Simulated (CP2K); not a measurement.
**A workflow on CH6Ge (methyl germane)**

Aim: energy and forces (singlet CH6Ge, CAM-B3LYP/TZVP-MOLOPT-PBE0-GTH), then energy and gradient (doublet CH6Ge+, UCAM-B3LYP/TZVP-MOLOPT-PBE0-GTH), then energy and forces (singlet CH6Ge, CAM-B3LYP/TZVP-MOLOPT-PBE0-GTH), then energy and gradient (doublet CH6Ge+, UCAM-B3LYP/TZVP-MOLOPT-PBE0-GTH), then energy and gradient (singlet CH6Ge, CAM-B3LYP/TZVP-MOLOPT-PBE0-GTH), then energy and gradient (doublet CH6Ge+, UCAM-B3LYP/TZVP-MOLOPT-PBE0-GTH) of CH6Ge. The setting varied is the SCF convergence threshold. 

Program for the calculation: CP2K 2026.2.

6 further runs of the same task are left out: 6 set aside as unsound or not needed.

## (1) Starting point

The species is CH6Ge (8 atoms), meant as a singlet with charge 0. SMILES: `[CH3][GeH3]`. The shape is that of a PBE0-D4/def2-TZVP optimisation.

Bond lengths: C1–Ge2 1.953 Å, C1–H3 1.090 Å, C1–H4 1.090 Å, C1–H5 1.091 Å, Ge2–H6 1.539 Å, Ge2–H7 1.539 Å, Ge2–H8 1.539 Å. Some angles: C1–Ge2–H6 110.4°, C1–Ge2–H7 110.4°, C1–Ge2–H8 110.4°, Ge2–C1–H3 110.3°, Ge2–C1–H4 110.3°, Ge2–C1–H5 110.3°, H6–Ge2–H7 108.5°, H6–Ge2–H8 108.5°, H7–Ge2–H8 108.5°, H3–C1–H4 108.6°.

## (2) Energy and forces at CAM-B3LYP/TZVP-MOLOPT-PBE0-GTH (core potential, admm exchange PBEX, admm type ADMM2) (run 1)

File molecule.inp:

```
&global
 project molecule
 run_type ENERGY_FORCE
 print_level MEDIUM
&end global

&force_eval
 method QUICKSTEP
 &dft
  basis_set_file_name BASIS_MOLOPT_UZH
  basis_set_file_name BASIS_ADMM_UZH
  potential_file_name POTENTIAL_UZH
  &qs
   method GPW
   eps_default 1.0E-10
  &end qs
  &mgrid
   cutoff 400
   rel_cutoff 50
   ngrids 4
  &end mgrid
  &poisson
   periodic NONE
   poisson_solver MULTIPOLE
  &end poisson
  &scf
   scf_guess ATOMIC
   eps_scf 1.0E-05
   max_scf 80
   added_mos 5
   &diagonalization
    algorithm STANDARD
   &end diagonalization
   &mixing
    method DIRECT_P_MIXING
    alpha 0.4
   &end mixing
  &end scf
  &xc
   &xc_functional
    &hyb_gga_xc_cam_b3lyp
    &end hyb_gga_xc_cam_b3lyp
   &end xc_functional
   &hf
    fraction 1.0
    &screening
     eps_schwarz 1.0E-09
    &end screening
    &interaction_potential
     potential_type MIX_CL
     scale_coulomb 0.19
     scale_longrange 0.46
     omega 0.33
    &end interaction_potential
    &memory
     max_memory 1750
    &end memory
   &end hf
  &end xc
  &auxiliary_density_matrix_method
   admm_type ADMM2
   exch_correction_func PBEX
  &end auxiliary_density_matrix_method
  &print
   &moments
    periodic F
    reference COM
    max_moment 1
   &end moments
   &mo ON
    energies T
    occupation_numbers T
    ndigits 6
    &each
     qs_scf 0
    &end each
    add_last NUMERIC
   &end mo
   &hirshfeld OFF
   &end hirshfeld
  &end print
 &end dft
 &subsys
  &cell
   abc 10.2 9.5 10.4
   periodic NONE
  &end cell
  &coord
   C     -0.310900     0.190300    -0.971400
   Ge     0.296900    -0.181900     0.846700
   H     -1.380100     0.404200    -0.976500
   H      0.218800     1.052200    -1.378400
   H     -0.124600    -0.669400    -1.616000
   H      0.030700     1.028200     1.760100
   H      1.807100    -0.479600     0.857700
   H     -0.445700    -1.401200     1.422100
  &end coord
  &topology
   &center_coordinates
   &end center_coordinates
  &end topology
  &kind C
   basis_set ORB TZVP-MOLOPT-PBE0-GTH-q4
   basis_set AUX_FIT admm-dzp-q4
   potential GTH-PBE0-q4
  &end kind
  &kind Ge
   basis_set ORB TZVP-MOLOPT-PBE0-GTH-q4
   basis_set AUX_FIT admm-dzp-q4
   potential GTH-PBE0-q4
  &end kind
  &kind H
   basis_set ORB TZVP-MOLOPT-PBE0-GTH-q1
   basis_set AUX_FIT admm-dzp-q1
   potential GTH-PBE0-q1
  &end kind
 &end subsys
 &print
  &forces ON
  &end forces
 &end print
&end force_eval
```

Run with:

```bash
$ OMP_NUM_THREADS=2 cp2k.psmp molecule.inp > molecule.out
```

The log of the run (excerpt; [...] marks lines left out):

```text
CP2K| version string:                                       CP2K version 2026.2
[...]
 GLOBAL| Method name                                                        CP2K
[...]
 GLOBAL| Run type                                                   ENERGY_FORCE
[...]
 DFT| Spin restricted Kohn-Sham (RKS) calculation                            RKS
 DFT| Multiplicity                                                             1
[...]
 DFT| Charge                                                                   0
[...]
 FUNCTIONAL| HYB_GGA_XC_CAM_B3LYP:
[...]
 QS| Method:                                                                 GPW
[...]
 QS| Density cutoff [a.u.]:                                                200.0
[...]
 QS| Relative density cutoff [a.u.]:                                        25.0
[...]
                             - Atoms:                                          8
[...]
                             - Spherical basis functions:                     70
[...]
 Number of electrons:                                                         14
[...]
     1 P_Mix/Diag. 0.40E+00    3.8     2.45157919       -10.9371901844 -1.09E+01
[...]
    15 DIIS/Diag.  0.57E-05    3.1     0.00000355       -13.1758693829 -5.00E-11
  *** SCF run converged in    15 steps ***
[...]
  Overlap energy of the core charge distribution:               0.00000239476153
  Self energy of the core charge distribution:                -30.18418184717080
  Core Hamiltonian energy:                                      9.31689270758993
  Hartree energy:                                              12.76535058688724
  Exchange-correlation energy:                                 -3.25001169153107
  Hartree-Fock Exchange energy:                                -1.82392153347192
  Total energy:                                               -13.17586938293510
[...]
                     Mulliken Population Analysis
 #  Atom  Element  Kind  Atomic population                           Net charge
       1     C        1          4.730862                             -0.730862
       2     Ge       2          3.356778                              0.643222
       3     H        3          0.839988                              0.160012
       4     H        3          0.840015                              0.159985
       5     H        3          0.840075                              0.159925
       6     H        3          1.130745                             -0.130745
       7     H        3          1.130702                             -0.130702
       8     H        3          1.130835                             -0.130835
 # Total charge                             14.000000                 -0.000000
[...]
  Dipole moment [Debye]
    X= -0.1591678E+00 Y=  0.9880413E-01 Z= -0.4820071E+00  Total=      0.5171339
  Decoupling Energy:                                               0.0000024338
 ENERGY| Total FORCE_EVAL ( QS ) energy [hartree]            -13.175869382945233
 FORCES| Atomic forces [hartree/bohr]
 FORCES|   Atom     x               y               z               |f|
 FORCES|      1 -4.34161637E-04 -1.62473594E-04 -2.08014646E-03   2.13117416E-03
 FORCES|      2  1.05755521E-03 -6.03614873E-04  3.01438702E-03   3.25104645E-03
 FORCES|      3  4.09229366E-03 -7.81961628E-04 -2.26763583E-04   4.17249962E-03
 FORCES|      4 -2.15675981E-03 -3.32884797E-03  1.34495655E-03   4.18828722E-03
 FORCES|      5 -8.14025255E-04  3.46725531E-03  2.29937913E-03   4.23929721E-03
 FORCES|      6  5.87264497E-04 -3.03175654E-03 -2.56802749E-03   4.01636558E-03
 FORCES|      7 -3.94414477E-03  8.05500605E-04 -2.70077230E-04   4.03460666E-03
 FORCES|      8  1.78310066E-03  3.13720211E-03 -1.69329320E-03   3.98606659E-03
 FORCES| Sum     1.71122559E-04 -4.98696586E-04 -1.79585259E-04
 FORCES| Total atomic force                                       5.56984812E-04
[...]
```

Run time: 55 s. Hardware: 2 threads of Intel Xeon Platinum 8488C (Sapphire Rapids), shared host; peak memory 1.1 GiB.

## (3) The doublet cation: energy and forces at UCAM-B3LYP/TZVP-MOLOPT-PBE0-GTH (core potential, admm exchange PBEX, admm type ADMM2) (run 2)

File job.inp:

```
&GLOBAL
 PROJECT job
 RUN_TYPE ENERGY_FORCE
 PRINT_LEVEL MEDIUM
&END GLOBAL

&FORCE_EVAL
 METHOD QUICKSTEP
 &DFT
  BASIS_SET_FILE_NAME BASIS_MOLOPT_UZH
  BASIS_SET_FILE_NAME BASIS_ADMM_UZH
  POTENTIAL_FILE_NAME POTENTIAL_UZH
  CHARGE 1
  MULTIPLICITY 2
  UKS T
  &QS
   METHOD GPW
   EPS_DEFAULT 1.0E-10
  &END QS
  ! plane-wave cutoff in Ry
  &MGRID
   CUTOFF 400
   REL_CUTOFF 50
   NGRIDS 4
  &END MGRID
  &POISSON
   PERIODIC NONE
   POISSON_SOLVER MULTIPOLE
  &END POISSON
  &SCF
   SCF_GUESS ATOMIC
   EPS_SCF 1.0E-05
   MAX_SCF 50
   &OT
    MINIMIZER CG
    PRECONDITIONER FULL_SINGLE_INVERSE
   &END OT
   &OUTER_SCF
    EPS_SCF 1.0E-05
    MAX_SCF 10
   &END OUTER_SCF
  &END SCF
  &XC
   &XC_FUNCTIONAL
    &HYB_GGA_XC_CAM_B3LYP
    &END HYB_GGA_XC_CAM_B3LYP
   &END XC_FUNCTIONAL
   &HF
    FRACTION 1.0
    &SCREENING
     EPS_SCHWARZ 1.0E-09
    &END SCREENING
    &INTERACTION_POTENTIAL
     POTENTIAL_TYPE MIX_CL
     SCALE_COULOMB 0.19
     SCALE_LONGRANGE 0.46
     OMEGA 0.33
    &END INTERACTION_POTENTIAL
    &MEMORY
     MAX_MEMORY 1750
    &END MEMORY
   &END HF
  &END XC
  &AUXILIARY_DENSITY_MATRIX_METHOD
   ADMM_TYPE ADMM2
   EXCH_CORRECTION_FUNC PBEX
  &END AUXILIARY_DENSITY_MATRIX_METHOD
  &PRINT
   &MOMENTS
    PERIODIC F
    REFERENCE COM
    MAX_MOMENT 1
   &END MOMENTS
   &MO_CUBES
    NLUMO 3
    NHOMO -1
    WRITE_CUBE F
   &END MO_CUBES
   &HIRSHFELD OFF
   &END HIRSHFELD
  &END PRINT
 &END DFT
 &SUBSYS
  ! box in angstrom
  &CELL
   ABC 10.2 9.5 10.4
   PERIODIC NONE
  &END CELL
  &COORD
   C     -0.310900     0.190300    -0.971400
   Ge     0.296900    -0.181900     0.846700
   H     -1.380100     0.404200    -0.976500
   H      0.218800     1.052200    -1.378400
   H     -0.124600    -0.669400    -1.616000
   H      0.030700     1.028200     1.760100
   H      1.807100    -0.479600     0.857700
   H     -0.445700    -1.401200     1.422100
  &END COORD
  &TOPOLOGY
   &CENTER_COORDINATES
   &END CENTER_COORDINATES
  &END TOPOLOGY
  &KIND C
   BASIS_SET ORB TZVP-MOLOPT-PBE0-GTH-q4
   BASIS_SET AUX_FIT admm-dzp-q4
   POTENTIAL GTH-PBE0-q4
  &END KIND
  &KIND Ge
   BASIS_SET ORB TZVP-MOLOPT-PBE0-GTH-q4
   BASIS_SET AUX_FIT admm-dzp-q4
   POTENTIAL GTH-PBE0-q4
  &END KIND
  &KIND H
   BASIS_SET ORB TZVP-MOLOPT-PBE0-GTH-q1
   BASIS_SET AUX_FIT admm-dzp-q1
   POTENTIAL GTH-PBE0-q1
  &END KIND
 &END SUBSYS
 ! extra output
 &PRINT
  &FORCES ON
  &END FORCES
 &END PRINT
&END FORCE_EVAL
```

Run with:

```bash
$ OMP_NUM_THREADS=2 cp2k.psmp -i job.inp > job.out 2>&1
```

The log of the run (excerpt; [...] marks lines left out):

```text
CP2K| version string:                                       CP2K version 2026.2
[...]
 GLOBAL| Method name                                                        CP2K
[...]
 GLOBAL| Run type                                                   ENERGY_FORCE
[...]
 DFT| Spin unrestricted (spin-polarized) Kohn-Sham calculation               UKS
 DFT| Multiplicity                                                             2
[...]
 DFT| Charge                                                                   1
[...]
 FUNCTIONAL| HYB_GGA_XC_CAM_B3LYP:
[...]
 QS| Method:                                                                 GPW
[...]
 QS| Density cutoff [a.u.]:                                                200.0
[...]
 QS| Relative density cutoff [a.u.]:                                        25.0
[...]
                             - Atoms:                                          8
[...]
                             - Spherical basis functions:                     70
[...]
 Number of electrons:                                                          7
[...]
     1 OT CG       0.80E-01    6.3     0.09271155       -10.9232470816 -1.09E+01
[...]
     6 OT CG       0.74E+00    5.2     0.00000848       -12.7647016883 -6.24E-08
  *** SCF run converged in     6 steps ***
[...]
  Overlap energy of the core charge distribution:               0.00000239476153
  Self energy of the core charge distribution:                -30.18418184717080
  Core Hamiltonian energy:                                      9.09918327160315
  Hartree energy:                                              13.09862402795401
  Exchange-correlation energy:                                 -3.07640195522863
  Hartree-Fock Exchange energy:                                -1.70192758018118
  Total energy:                                               -12.76470168826192
[...]
  Dipole moment [Debye]
    X= -0.1001585E+01 Y=  0.6137115E+00 Z= -0.3000553E+01  Total=      3.2222871
[...]
 HOMO - LUMO gap [eV] :    4.608449
[...]
 ENERGY| Total FORCE_EVAL ( QS ) energy [hartree]            -12.764701694887417
[...]
```

It took 7.7 min on 2 threads of Intel Xeon Platinum 8488C (Sapphire Rapids), shared host; peak memory 1.4 GiB.

Runs 3 to 5 aren't shown in full; the table further down has their settings and results.

## (4) The doublet cation: energy and forces at UCAM-B3LYP/TZVP-MOLOPT-PBE0-GTH (core potential, admm exchange PBEX, admm type ADMM2) (run 6)

File job.inp:

```
&GLOBAL
    PROJECT job
    RUN_TYPE ENERGY_FORCE
    PRINT_LEVEL MEDIUM
&END

&FORCE_EVAL
    METHOD QUICKSTEP
    &DFT
        BASIS_SET_FILE_NAME BASIS_MOLOPT_UZH
        BASIS_SET_FILE_NAME BASIS_ADMM_UZH
        POTENTIAL_FILE_NAME POTENTIAL_UZH
        CHARGE 1
        MULTIPLICITY 2
        UKS T
        &QS
            METHOD GPW
            EPS_DEFAULT 1.0E-10
        &END
        # plane-wave cutoff in Ry
        &MGRID
            CUTOFF 400
            REL_CUTOFF 50
            NGRIDS 4
        &END
        # no periodic images
        &POISSON
            PERIODIC NONE
            POISSON_SOLVER MULTIPOLE
        &END
        &SCF
            SCF_GUESS ATOMIC
            EPS_SCF 1.0E-08
            MAX_SCF 50
            &OT
                MINIMIZER CG
                PRECONDITIONER FULL_SINGLE_INVERSE
            &END
            &OUTER_SCF
                EPS_SCF 1.0E-08
                MAX_SCF 10
            &END
        &END
        &XC
            &XC_FUNCTIONAL
                &HYB_GGA_XC_CAM_B3LYP
                &END
            &END
            # exact exchange
            &HF
                FRACTION 1.0
                &SCREENING
                    EPS_SCHWARZ 1.0E-09
                &END
                &INTERACTION_POTENTIAL
                    POTENTIAL_TYPE MIX_CL
                    SCALE_COULOMB 0.19
                    SCALE_LONGRANGE 0.46
                    OMEGA 0.33
                &END
                &MEMORY
                    MAX_MEMORY 1750
                &END
            &END
        &END
        &AUXILIARY_DENSITY_MATRIX_METHOD
            ADMM_TYPE ADMM2
            EXCH_CORRECTION_FUNC PBEX
        &END
        &PRINT
            &MOMENTS
                PERIODIC F
                REFERENCE COM
                MAX_MOMENT 1
            &END
            &MO_CUBES
                NLUMO 3
                NHOMO -1
                WRITE_CUBE F
            &END
            &HIRSHFELD OFF
            &END
        &END
    &END
    # atoms, cell and kinds
    &SUBSYS
        # box in angstrom
        &CELL
            ABC 10.2 9.5 10.4
            PERIODIC NONE
        &END
        &COORD
            C     -0.310900     0.190300    -0.971400
            Ge     0.296900    -0.181900     0.846700
            H     -1.380100     0.404200    -0.976500
            H      0.218800     1.052200    -1.378400
            H     -0.124600    -0.669400    -1.616000
            H      0.030700     1.028200     1.760100
            H      1.807100    -0.479600     0.857700
            H     -0.445700    -1.401200     1.422100
        &END
        &TOPOLOGY
            &CENTER_COORDINATES
            &END
        &END
        &KIND C
            BASIS_SET ORB TZVP-MOLOPT-PBE0-GTH-q4
            BASIS_SET AUX_FIT admm-dzp-q4
            POTENTIAL GTH-PBE0-q4
        &END
        &KIND Ge
            BASIS_SET ORB TZVP-MOLOPT-PBE0-GTH-q4
            BASIS_SET AUX_FIT admm-dzp-q4
            POTENTIAL GTH-PBE0-q4
        &END
        &KIND H
            BASIS_SET ORB TZVP-MOLOPT-PBE0-GTH-q1
            BASIS_SET AUX_FIT admm-dzp-q1
            POTENTIAL GTH-PBE0-q1
        &END
    &END
    &PRINT
        &FORCES ON
        &END
    &END
&END
```

Run with:

```bash
$ OMP_NUM_THREADS=2 cp2k.psmp -i job.inp -o job.out
```

The log of the run (excerpt; [...] marks lines left out):

```text
CP2K| version string:                                       CP2K version 2026.2
[...]
 GLOBAL| Method name                                                        CP2K
[...]
 GLOBAL| Run type                                                   ENERGY_FORCE
[...]
 DFT| Spin unrestricted (spin-polarized) Kohn-Sham calculation               UKS
 DFT| Multiplicity                                                             2
[...]
 DFT| Charge                                                                   1
[...]
 FUNCTIONAL| HYB_GGA_XC_CAM_B3LYP:
[...]
 QS| Method:                                                                 GPW
[...]
 QS| Density cutoff [a.u.]:                                                200.0
[...]
 QS| Relative density cutoff [a.u.]:                                        25.0
[...]
                             - Atoms:                                          8
[...]
                             - Spherical basis functions:                     70
[...]
 Number of electrons:                                                          7
[...]
     1 OT CG       0.80E-01    5.9     0.09271155       -10.9232470816 -1.09E+01
[...]
    39 OT CG       0.19E+01    4.7     8.2540E-09       -12.7647017121 -3.20E-12
  *** SCF run converged in    39 steps ***
[...]
  Overlap energy of the core charge distribution:               0.00000239476153
  Self energy of the core charge distribution:                -30.18418184717080
  Core Hamiltonian energy:                                      9.09932429355869
  Hartree energy:                                              13.09851533497360
  Exchange-correlation energy:                                 -3.07643331603328
  Hartree-Fock Exchange energy:                                -1.70192857221962
  Total energy:                                               -12.76470171212988
[...]
  Dipole moment [Debye]
    X= -0.1002058E+01 Y=  0.6135035E+00 Z= -0.3000777E+01  Total=      3.2226032
[...]
 HOMO - LUMO gap [eV] :    4.608926
[...]
 ENERGY| Total FORCE_EVAL ( QS ) energy [hartree]            -12.764701712130336
[...]
```

Wall time 17 min (2 threads of Intel Xeon Platinum 8488C (Sapphire Rapids), shared host); peak memory 1.4 GiB.

## (5) Overview of the runs

| run | level | SCF convergence threshold | iteration cap | partner | energy (Eh) | HOMO energy (eV) | LUMO energy (eV) | largest force (eV/Å) | wall time |
| --- | --- | --- | --- | --- | --- | --- | --- | --- | --- |
| 1 | CAM-B3LYP/TZVP-MOLOPT-PBE0-GTH (core potential, admm exchange PBEX, admm type ADMM2) | 1e-05 | 80 | base | -13.175869 | -10.18 | 2.36 | 0.218 | 55 s |
| 2 | UCAM-B3LYP/TZVP-MOLOPT-PBE0-GTH (core potential, admm exchange PBEX, admm type ADMM2) | 1e-05 | 50 | cation | -12.764702 | -16.80 | -12.19 | 5.523 | 7.7 min |
| 3 | CAM-B3LYP/TZVP-MOLOPT-PBE0-GTH (core potential, admm exchange PBEX, admm type ADMM2) | 1e-06 | 80 | base | -13.175869 | -10.18 | 2.36 | 0.218 | 53 s |
| 4 | UCAM-B3LYP/TZVP-MOLOPT-PBE0-GTH (core potential, admm exchange PBEX, admm type ADMM2) | 1e-06 | 50 | cation | -12.764702 | -16.80 | -12.19 | 5.524 | 7.3 min |
| 5 | CAM-B3LYP/TZVP-MOLOPT-PBE0-GTH (core potential, admm exchange PBEX, admm type ADMM2) | 1e-08 | 80 | base | -13.175869 | -10.18 | 2.36 | 0.218 | 57 s |
| 6 | UCAM-B3LYP/TZVP-MOLOPT-PBE0-GTH (core potential, admm exchange PBEX, admm type ADMM2) | 1e-08 | 50 | cation | -12.764702 | -16.80 | -12.19 | 5.524 | 17 min |

## (6) Outcome

| quantity | value |
| --- | --- |
| doublet cation, run 6: total energy | -12.76470 Eh |
| doublet cation, run 6: HOMO energy (highest over α and β) | -16.80 eV |
| doublet cation, run 6: LUMO energy (lowest over α and β) | -12.19 eV |
| doublet cation, run 6: ⟨S²⟩ | 0.755 |
| doublet cation, run 6: largest force on an atom | 5.524 eV/Å |
| vertical ionisation energy (to the doublet cation) | 11.188 eV |

In words: Removing an electron at fixed nuclei costs 11.19 eV (1080 kJ/mol). The negative HOMO energy of the first species, 10.18 eV, lies 1.01 eV below that difference. All runs together took 35 min, the longest 17 min.
